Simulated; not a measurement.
A first try at a polarisability from point charges of CH3BZn, SMILES [BH]1[CH2][Zn]1, using the DFT code, driven from Python.

Script `ch3bzn_field.py`:
```python
"""Response of CH3BZn to a pair of distant point charges."""

import dft as az
import numpy as np

geometry_ang = [
    ("B", (-0.4789, -0.4147, -0.6897)),
    ("C", (0.3573, 0.3985, 0.3594)),
    ("Zn", (1.1315, -1.28, 0.2412)),
    ("H", (-1.5009, -0.7855, -1.0449)),
    ("H", (0.8046, 1.2955, -0.13)),
    ("H", (-0.2715, 0.7223, 1.2178)),
]
molecule = az.Crystal.molecule()
for symbol, xyz in geometry_ang:
    molecule = molecule.atom(symbol, xyz)

model = molecule.calculation().basis(gaussian="def2-SVPD").correlation("MP2")
# charges +q and -q at -R and +R make a nearly even field 2 k q / R^2 at the centre
centre = np.mean([site.position_ang for site in molecule.cartesian_sites], axis=0)
field = 2 * 14.399645 * 2.0 / 40.0 ** 2


def dipole(axis, sign):
    arm = 40.0 * np.eye(3)[axis]
    pair = [{"charge": sign * 2.0, "position_ang": (centre - arm).tolist()}, {"charge": -sign * 2.0, "position_ang": (centre + arm).tolist()}]
    deck = model.input().set(az.key.basis.gaussian.point_charges, pair)
    return np.array(az.Session.from_dict(deck).plan().execute().report["charge_distribution"]["dipole_moment_e_ang"])


print(f"field {field:.4f} V/A")
alpha = np.array([(dipole(axis, 1) - dipole(axis, -1)) / (2 * field) * 14.399645 for axis in range(3)])
print("polarisability tensor (A^3)")
print(np.array2string(alpha, precision=3, suppress_small=True))
print(f"mean {np.trace(alpha) / 3:.3f} A^3 = {np.trace(alpha) / 3 / 0.14818471:.2f} bohr^3")
```

```console
$ python ch3bzn_field.py
field 0.0360 V/A
Traceback (most recent call last):
  File "ch3bzn_field.py", line 32, in <module>
    alpha = np.array([(dipole(axis, 1) - dipole(axis, -1)) / (2 * field) * 14.399645 for axis in range(3)])
                       ~~~~~~^^^^^^^^^
  File "ch3bzn_field.py", line 28, in dipole
    return np.array(az.Session.from_dict(deck).plan().execute().report["charge_distribution"]["dipole_moment_e_ang"])
                    ~~~~~~~~~~~~~~~~~~~~~~~~~~~~~~~~~~~~~~~~~~~~~~~~~~^^^^^^^^^^^^^^^^^^^^^^^
KeyError: 'charge_distribution'
```

Find the fault and give the corrected script.

The fault: the script reads a product that it never asked for. The change:

```diff
--- before
+++ after
@@ -17,3 +17,3 @@
 
-model = molecule.calculation().basis(gaussian="def2-SVPD").correlation("MP2")
+model = molecule.calculation().basis(gaussian="def2-SVPD").correlation("MP2").forces()
 # charges +q and -q at -R and +R make a nearly even field 2 k q / R^2 at the centre
```

After the fix:

```console
$ python ch3bzn_field.py
field 0.0360 V/A
polarisability tensor (A^3)
[[12.703 -3.182  1.713]
 [-3.184 11.966 -1.485]
 [ 1.711 -1.471 10.429]]
mean 11.699 A^3 = 78.95 bohr^3
```

The geometry is a force-field or estimated start, not a minimum of this method, and the basis set is short of its limit. The field of two point charges is only nearly even. It ran for 29 s on 1 thread of Arm Neoverse V2, on a shared host, peak memory 0.29 GiB.
